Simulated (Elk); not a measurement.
# CaSc (Fm-3m) in Elk: a series of runs

The runs below take CaSc through band structure, with LDA, PBEsol, PBE, RPBE, BLYP.

Program: Elk 11.2.3 (patched build). These are calculated values, not measurements. Logs are shortened: lines on timing, memory, paths and dates and some standing lists are left out, and cuts for length are marked.

### 1 The structure

Symmetry: Fm-3m, No. 225, cubic system. The conventional cell has a = 6.464 Å, b = 6.464 Å, c = 6.464 Å, α = 90.00°, β = 90.00°, γ = 90.00°. Ca (site symmetry m-3m) has 6 Sc at 3.23 Å as nearest neighbours. Around Sc (site symmetry m-3m) lie 6 Ca at 3.23 Å.

The cell was built by a generator and needn't be a form met in nature.

### 2 Band structure, LDA

The input, elk.in:

```
tasks
  0
  21

xctype
  3

rgkmax
  10.0

gmaxvr
  20.0

lmaxapw
  10

lmaxo
  8

nrmtscf
  1.5

nxlo
  2

lorbcnd
  .true.

nempty
  8

epspot
  1e-06

epsengy
  1e-05

maxscl
  120

stype
  3

swidth
  0.001837466

tforce
  .true.

plot1d
  10 80
  0.0 0.0 0.0
  0.5 0.0 0.5
  0.5 0.25 0.75
  0.375 0.375 0.75
  0.0 0.0 0.0
  0.5 0.5 0.5
  0.625 0.25 0.625
  0.5 0.25 0.75
  0.5 0.5 0.5
  0.375 0.375 0.75

sppath
  './'

avec
  0.00000000000 6.10734917039 6.10734917039
  6.10734917039 0.00000000000 6.10734917039
  6.10734917039 6.10734917039 0.00000000000

atoms
  2
  'Ca.in'
  1
  0.5000000000 0.5000000000 0.5000000000   0.000 0.000 0.000
  'Sc.in'
  1
  0.0000000000 0.0000000000 0.0000000000   0.000 0.000 0.000

ngridk
  6 6 6
```

The input, Ca.in:

```
 'Ca'                                       : spsymb
 'calcium'                                  : spname
  -20.0000                                  : spzn
   73057.72475                              : spmass
  0.447214E-06    2.4000    50.3684    500    : rminsp, rmt, rmaxsp, nrmt
   8                                        : nstsp
   1   0   1   2.00000  T                   : nsp, lsp, ksp, occsp, spcore
   2   0   1   2.00000  T
   2   1   1   2.00000  T
   2   1   2   4.00000  T
   3   0   1   2.00000  F
   3   1   1   2.00000  F
   3   1   2   4.00000  F
   4   0   1   2.00000  F
   1                                        : apword
    0.1500   0  F                           : apwe0, apwdm, apwve
   0                                        : nlx
  5    : nlorb
   0   2                                    : lorbl, lorbord
    0.1500   0  F                           : lorbe0, lorbdm, lorbve
    0.1500   1  F
   1   2                                    : lorbl, lorbord
    0.1500   0  F                           : lorbe0, lorbdm, lorbve
    0.1500   1  F
   0   2                                    : lorbl, lorbord
    0.1500   0  F                           : lorbe0, lorbdm, lorbve
   -1.7208   0  T
   1   2                                    : lorbl, lorbord
    0.1500   0  F                           : lorbe0, lorbdm, lorbve
   -1.0235   0  T
   2   2
    0.3000   0  F
    0.3000   1  F
```

The input, Sc.in:

```
 'Sc'                                       : spsymb
 'scandium'                                 : spname
  -21.0000                                  : spzn
   81949.61073                              : spmass
  0.436436E-06    2.4000    47.5162    500    : rminsp, rmt, rmaxsp, nrmt
   9                                        : nstsp
   1   0   1   2.00000  T                   : nsp, lsp, ksp, occsp, spcore
   2   0   1   2.00000  T
   2   1   1   2.00000  T
   2   1   2   4.00000  T
   3   0   1   2.00000  F
   3   1   1   2.00000  F
   3   1   2   4.00000  F
   3   2   2   1.00000  F
   4   0   1   2.00000  F
   1                                        : apword
    0.1500   0  F                           : apwe0, apwdm, apwve
   0                                        : nlx
   5                                        : nlorb
   0   2                                    : lorbl, lorbord
    0.1500   0  F                           : lorbe0, lorbdm, lorbve
    0.1500   1  F
   1   2                                    : lorbl, lorbord
    0.1500   0  F                           : lorbe0, lorbdm, lorbve
    0.1500   1  F
   2   2                                    : lorbl, lorbord
    0.1500   0  F                           : lorbe0, lorbdm, lorbve
    0.1500   1  F
   0   2                                    : lorbl, lorbord
    0.1500   0  F                           : lorbe0, lorbdm, lorbve
   -2.0100   0  T
   1   2                                    : lorbl, lorbord
    0.1500   0  F                           : lorbe0, lorbdm, lorbve
   -1.2267   0  T
```

Potentials or basis: APW+lo converged.

Command:

```console
OMP_NUM_THREADS=2 elk
```

INFO.OUT:

```text
┌─────────────────────────┐
│ Elk code version 11.2.3 │
└─────────────────────────┘

All units are atomic (Hartree, Bohr, etc.)

┌─────────────────────────────────────────────────┐
│ Ground-state run starting from atomic densities │
└─────────────────────────────────────────────────┘

Lattice vectors :
   0.000000000       6.107349170       6.107349170
   6.107349170       0.000000000       6.107349170
   6.107349170       6.107349170       0.000000000

Reciprocal lattice vectors :
 -0.5143954547      0.5143954547      0.5143954547
  0.5143954547     -0.5143954547      0.5143954547
  0.5143954547      0.5143954547     -0.5143954547

Unit cell volume      :    455.6047534
Brillouin zone volume :   0.5444416715

Muffin-tin inner radius fraction :   0.1000000000E-01

Nuclei treated as point charges

Species : 1 (Ca)
 parameters loaded from : Ca.in
 name : calcium
 nuclear charge    :   -20.00000000
 electronic charge :    20.00000000
 atomic mass :    73057.72475
 muffin-tin radius :    2.400000000
 number of radial points in muffin-tin :    749
 inner part over the whole radius :   0.9921632833E-02
 number on inner part of muffin-tin    :    532
 approximate nuclear radius :   0.6614485811E-04
 number of mesh points to nuclear radius :    255
 atomic positions (lattice), magnetic fields (Cartesian) :
  1 :   0.00000000  0.00000000  0.00000000    0.00000000  0.00000000  0.00000000

Species : 2 (Sc)
 parameters loaded from : Sc.in
 name : scandium
 nuclear charge    :   -21.00000000
 electronic charge :    21.00000000
 atomic mass :    81949.61073
 muffin-tin radius :    2.400000000
 number of radial points in muffin-tin :    749
 inner part over the whole radius :   0.9851662361E-02
 number on inner part of muffin-tin    :    532
 approximate nuclear radius :   0.6711386133E-04
 number of mesh points to nuclear radius :    257
 atomic positions (lattice), magnetic fields (Cartesian) :
  1 :   0.50000000  0.50000000  0.50000000    0.00000000  0.00000000  0.00000000

Total number of atoms per unit cell :    2
Total muffin-tin volume :    115.8116716
 ratio of muffin-tin to unit cell volume :   0.2541932909

Spin treatment :
 spin-unpolarised

Number of Bravais lattice symmetries :   48
Number of crystal symmetries         :   48
Crystal has inversion symmetry
Real symmetric eigensolver will be used

[... 86 lines left out ...]
Charges :
 core                        :    20.00000000
 valence                     :    21.00000000
 interstitial                :    3.858053507
 muffin-tins (core leakage)
  species : 1 (Ca)
   atom 1                    :    18.26972999     ( -0.7288089154E-06)
  species : 2 (Sc)
   atom 1                    :    18.87221651     ( -0.7500332764E-06)
 total in muffin-tins        :    37.14194649
 total calculated charge     :    40.99999567
 total charge                :    41.00000000
 error                       :   0.4333158273E-05

┌─────────────────┐
│ Loop number : 2 │
└─────────────────┘

Energies :
 Fermi                       :     0.96162099126239E-01
 sum of occupied eigenvalues :     -846.27566836968
 electron kinetic            :      1451.1896512623
 core electron kinetic       :      1350.5524765005
 Coulomb                     :     -2821.0074190286
 Coulomb potential           :     -2201.8103074889
 nuclear-nuclear             :     -195.30750962847
 electron-nuclear            :     -3053.1593000306
 Madelung                    :     -1720.1022652841
 xc potential                :     -95.655012143064
 exchange                    :     -68.409390003976
 correlation                 :     -3.2878764552197
 electron entropic           :    -0.10841355773305E-02
 total energy                :     -1441.5161183611
[... 9 lines left out ...]
Charges :
 core                        :    20.00000000
 valence                     :    21.00000000
 interstitial                :    3.853847953
 muffin-tins (core leakage)
  species : 1 (Ca)
   atom 1                    :    18.26688656     ( -0.7288046859E-06)
  species : 2 (Sc)
   atom 1                    :    18.87926549     ( -0.7500358237E-06)
 total in muffin-tins        :    37.14615205
 total calculated charge     :    40.99999564
 total charge                :    41.00000000
 error                       :   0.4355702636E-05

RMS change in Kohn-Sham potential (target) :   0.6436763831E-01 (  0.1000000000E-05)
Absolute change in total energy (target)   :   0.6646775959E-01 (  0.1000000000E-04)

[... 12 loops left out; their totals and residuals stand in TOTENERGY.OUT and RMSDVS.OUT ...]

┌──────────────────┐
│ Loop number : 15 │
└──────────────────┘

Energies :
 Fermi                       :     0.14883997191608
 sum of occupied eigenvalues :     -844.14487147116
 electron kinetic            :      1452.0221641586
 core electron kinetic       :      1350.7317002534
 Coulomb                     :     -2821.4841281854
 Coulomb potential           :     -2201.2342373927
 nuclear-nuclear             :     -195.30750962847
 electron-nuclear            :     -3054.7188947174
 Madelung                    :     -1720.8670094890
 xc potential                :     -94.932798237036
 exchange                    :     -68.473765900862
 correlation                 :     -3.2908910276229
 electron entropic           :    -0.13345645502503E-02
 total energy                :     -1441.2279555198
[... 9 lines left out ...]
Charges :
 core                        :    20.00000000
 valence                     :    21.00000000
 interstitial                :    3.741471031
 muffin-tins (core leakage)
  species : 1 (Ca)
   atom 1                    :    18.19753220     ( -0.7288359267E-06)
  species : 2 (Sc)
   atom 1                    :    19.06099677     ( -0.7500828154E-06)
 total in muffin-tins        :    37.25852897
 total calculated charge     :    40.99999520
 total charge                :    41.00000000
 error                       :   0.4800508322E-05

RMS change in Kohn-Sham potential (target) :   0.1349383981E-06 (  0.1000000000E-05)
Absolute change in total energy (target)   :   0.6614824088E-05 (  0.1000000000E-04)

Convergence targets achieved

┌──────────────────┐
│ Loop number : 16 │
└──────────────────┘

Energies :
 Fermi                       :     0.14884000962010
 sum of occupied eigenvalues :     -844.14487081169
 electron kinetic            :      1452.0221663375
 core electron kinetic       :      1350.7317000579
 Coulomb                     :     -2821.4841295209
 Coulomb potential           :     -2201.2342363707
 nuclear-nuclear             :     -195.30750962847
 electron-nuclear            :     -3054.7188984469
 Madelung                    :     -1720.8670113355
 xc potential                :     -94.932800778478
 exchange                    :     -68.473766050781
 correlation                 :     -3.2908910338304
 electron entropic           :    -0.13345648774609E-02
 total energy                :     -1441.2279548329
[... 9 lines left out ...]
Charges :
 core                        :    20.00000000
 valence                     :    21.00000000
 interstitial                :    3.741470855
 muffin-tins (core leakage)
  species : 1 (Ca)
   atom 1                    :    18.19753216     ( -0.7288362696E-06)
  species : 2 (Sc)
   atom 1                    :    19.06099698     ( -0.7500832755E-06)
 total in muffin-tins        :    37.25852914
 total calculated charge     :    40.99999520
 total charge                :    41.00000000
 error                       :   0.4800506382E-05

┌──────────────────────────────┐
│ Self-consistent loop stopped │
└──────────────────────────────┘

Wrote STATE.OUT

Forces :
 species :    1 (Ca)
  atom :    1
   Hellmann-Feynman          :     0.00000000   -0.00000000    0.00000000
   IBS                       :    -0.00000000    0.00000000   -0.00000000
   total force               :     0.00000000   -0.00000000   -0.00000000
   total magnitude           :     0.00000000
 species :    2 (Sc)
  atom :    1
   Hellmann-Feynman          :    -0.00000000   -0.00000000   -0.00000000
   IBS                       :     0.00000000    0.00000000    0.00000000
   total force               :    -0.00000000    0.00000000    0.00000000
   total magnitude           :     0.00000000
```

Run time: 39 s. Hardware: 2 threads of Arm Neoverse V2, shared host; peak memory 0.26 GiB.

Results:

| Property | Result |
| --- | --- |
| Free energy | -39217.8105 eV |
| Band gap along the path | none (metal or under the smearing width) |
| Density of states at the Fermi level | 4.16 states/eV per cell |

Levels at the corners of the path, in eV from the Fermi level:
```csv
point,band 8,band 9,band 10,band 11,band 12,band 13,band 14,band 15
Γ,-22.23,-4.35,-0.08,-0.08,-0.08,-0.08,-0.08,3.92
X,-22.24,-1.50,-1.06,-0.40,0.31,0.37,1.44,1.44
W,-22.25,-0.73,-0.73,-0.55,-0.52,0.69,1.45,1.62
K,-22.24,-1.11,-0.91,-0.53,0.04,0.59,1.27,1.86
Γ,-22.23,-4.35,-0.08,-0.08,-0.08,-0.08,-0.08,3.92
L,-22.24,-1.79,-1.54,0.48,0.48,1.29,1.29,1.53
U,-22.24,-1.11,-0.91,-0.53,0.04,0.59,1.27,1.86
W,-22.25,-0.73,-0.73,-0.55,-0.52,0.69,1.45,1.62
L,-22.24,-1.79,-1.54,0.48,0.48,1.29,1.29,1.53
K,-22.24,-1.11,-0.91,-0.53,0.04,0.59,1.27,1.86
```

### 3 Band structure, PBEsol

elk.in, as its differences from that of step 2:

```diff
@@ -5,3 +5,3 @@
 xctype
-  3
+  22
```

Ca.in is that of step 2.

Sc.in is that of step 2.

Potentials or basis: APW+lo converged.

Command:

```console
OMP_NUM_THREADS=2 elk
```

It took 42 s on 2 threads of Arm Neoverse V2, shared host; peak memory 0.26 GiB.

Results (log left out):

| Property | Result |
| --- | --- |
| Free energy | -39261.1474 eV |
| Band gap along the path | none (metal or under the smearing width) |
| Density of states at the Fermi level | 3.99 states/eV per cell |

Levels at the corners of the path, in eV from the Fermi level:
```tsv
point	band 7	band 8	band 9	band 10	band 11	band 12	band 13	band 14	band 15	band 16
Γ	-22.31	-22.31	-4.41	-0.09	-0.09	-0.09	-0.06	-0.06	3.96	3.96
X	-22.32	-22.32	-1.50	-1.09	-0.50	0.34	0.40	1.44	1.44	2.87
W	-22.32	-22.32	-0.80	-0.80	-0.55	-0.53	0.70	1.45	1.64	2.00
K	-22.33	-22.32	-1.16	-0.93	-0.62	0.06	0.61	1.27	1.84	1.93
Γ	-22.31	-22.31	-4.41	-0.09	-0.09	-0.09	-0.06	-0.06	3.96	3.96
L	-22.32	-22.32	-1.86	-1.61	0.47	0.47	1.29	1.29	1.53	1.74
U	-22.33	-22.32	-1.16	-0.93	-0.62	0.06	0.61	1.27	1.84	1.93
W	-22.32	-22.32	-0.80	-0.80	-0.55	-0.53	0.70	1.45	1.64	2.00
L	-22.32	-22.32	-1.86	-1.61	0.47	0.47	1.29	1.29	1.53	1.74
K	-22.33	-22.32	-1.16	-0.93	-0.62	0.06	0.61	1.27	1.84	1.93
```

### 4 Band structure, PBE

elk.in, as its differences from that of step 3:

```diff
@@ -5,3 +5,3 @@
 xctype
-  22
+  20
```

Ca.in is that of step 3.

Sc.in is that of step 3.

Command:

```console
OMP_NUM_THREADS=2 elk
```

Run time: 43 s. Hardware: 2 threads of Arm Neoverse V2, shared host; peak memory 0.26 GiB.

Results (log left out):

| Quantity | Value |
| --- | --- |
| Free energy | -39308.7352 eV |
| Band gap along the path | none (metal or under the smearing width) |
| Density of states at the Fermi level | 4.05 states/eV per cell |

Levels at the corners of the path, in eV from the Fermi level:
```tsv
point	band 9	band 10	band 11	band 12	band 13	band 14
Γ	-4.41	-0.10	-0.10	-0.10	-0.05	-0.05
X	-1.49	-1.11	-0.53	0.36	0.41	1.42
W	-0.82	-0.82	-0.54	-0.51	0.70	1.43
K	-1.17	-0.91	-0.64	0.06	0.61	1.25
Γ	-4.41	-0.10	-0.10	-0.10	-0.05	-0.05
L	-1.87	-1.62	0.47	0.47	1.27	1.27
U	-1.17	-0.91	-0.64	0.06	0.61	1.25
W	-0.82	-0.82	-0.54	-0.51	0.70	1.43
L	-1.87	-1.62	0.47	0.47	1.27	1.27
K	-1.17	-0.91	-0.64	0.06	0.61	1.25
```

### 5 Band structure, RPBE

elk.in, as its differences from that of step 4:

```diff
@@ -5,3 +5,3 @@
 xctype
-  20
+  100 117 130
```

Ca.in is that of step 4.

Sc.in is that of step 4.

Command:

```console
OMP_NUM_THREADS=2 elk
```

Run time: 43 s. Hardware: 2 threads of Arm Neoverse V2, shared host; peak memory 0.26 GiB.

The run converged. Its results:

```yaml
Free_energy: -39317.4336 eV
Band_gap_along_the_path: none (metal or under the smearing width)
Density_of_states_at_the_Fermi_level: 4.11 states/eV per cell
```

Levels at the corners of the path, in eV from the Fermi level:
| point | band 8 | band 9 | band 10 | band 11 | band 12 | band 13 | band 14 | band 15 |
| --- | --- | --- | --- | --- | --- | --- | --- | --- |
| Γ | -22.54 | -4.43 | -0.12 | -0.12 | -0.12 | -0.04 | -0.04 | 3.91 |
| X | -22.55 | -1.47 | -1.14 | -0.59 | 0.38 | 0.42 | 1.40 | 1.40 |
| W | -22.56 | -0.86 | -0.86 | -0.53 | -0.49 | 0.71 | 1.41 | 1.65 |
| K | -22.55 | -1.20 | -0.90 | -0.69 | 0.08 | 0.61 | 1.23 | 1.80 |
| Γ | -22.54 | -4.43 | -0.12 | -0.12 | -0.12 | -0.04 | -0.04 | 3.91 |
| L | -22.55 | -1.90 | -1.65 | 0.46 | 0.46 | 1.26 | 1.26 | 1.52 |
| U | -22.55 | -1.20 | -0.90 | -0.69 | 0.08 | 0.61 | 1.23 | 1.80 |
| W | -22.56 | -0.86 | -0.86 | -0.53 | -0.49 | 0.71 | 1.41 | 1.65 |
| L | -22.55 | -1.90 | -1.65 | 0.46 | 0.46 | 1.26 | 1.26 | 1.52 |
| K | -22.55 | -1.20 | -0.90 | -0.69 | 0.08 | 0.61 | 1.23 | 1.80 |

### 6 Band structure, BLYP

elk.in, as its differences from that of step 5:

```diff
@@ -5,3 +5,3 @@
 xctype
-  100 117 130
+  100 106 131
```

Ca.in is that of step 5.

Sc.in is that of step 5.

Potentials or basis: APW+lo converged.

Command:

```console
OMP_NUM_THREADS=2 elk
```

Run time: 46 s. Hardware: 2 threads of Arm Neoverse V2, shared host; peak memory 0.26 GiB.

It converged, with:

```
Free energy                          : -39320.6266 eV
Band gap along the path              : none (metal or under the smearing width)
Density of states at the Fermi level : 4.56 states/eV per cell
```

Levels at the corners of the path, in eV from the Fermi level:
```
point  band 9  band 10  band 11  band 12  band 13  band 14
    Γ   -4.31    -0.13    -0.13    -0.13    -0.07    -0.07
    X   -1.46    -1.09    -0.36     0.32     0.37     1.38
    W   -0.74    -0.74    -0.51    -0.51     0.70     1.38
    K   -1.11    -0.88    -0.52     0.04     0.59     1.21
    Γ   -4.31    -0.13    -0.13    -0.13    -0.07    -0.07
    L   -1.78    -1.50     0.47     0.47     1.24     1.24
    U   -1.11    -0.88    -0.52     0.04     0.59     1.21
    W   -0.74    -0.74    -0.51    -0.51     0.70     1.38
    L   -1.78    -1.50     0.47     0.47     1.24     1.24
    K   -1.11    -0.88    -0.52     0.04     0.59     1.21
```
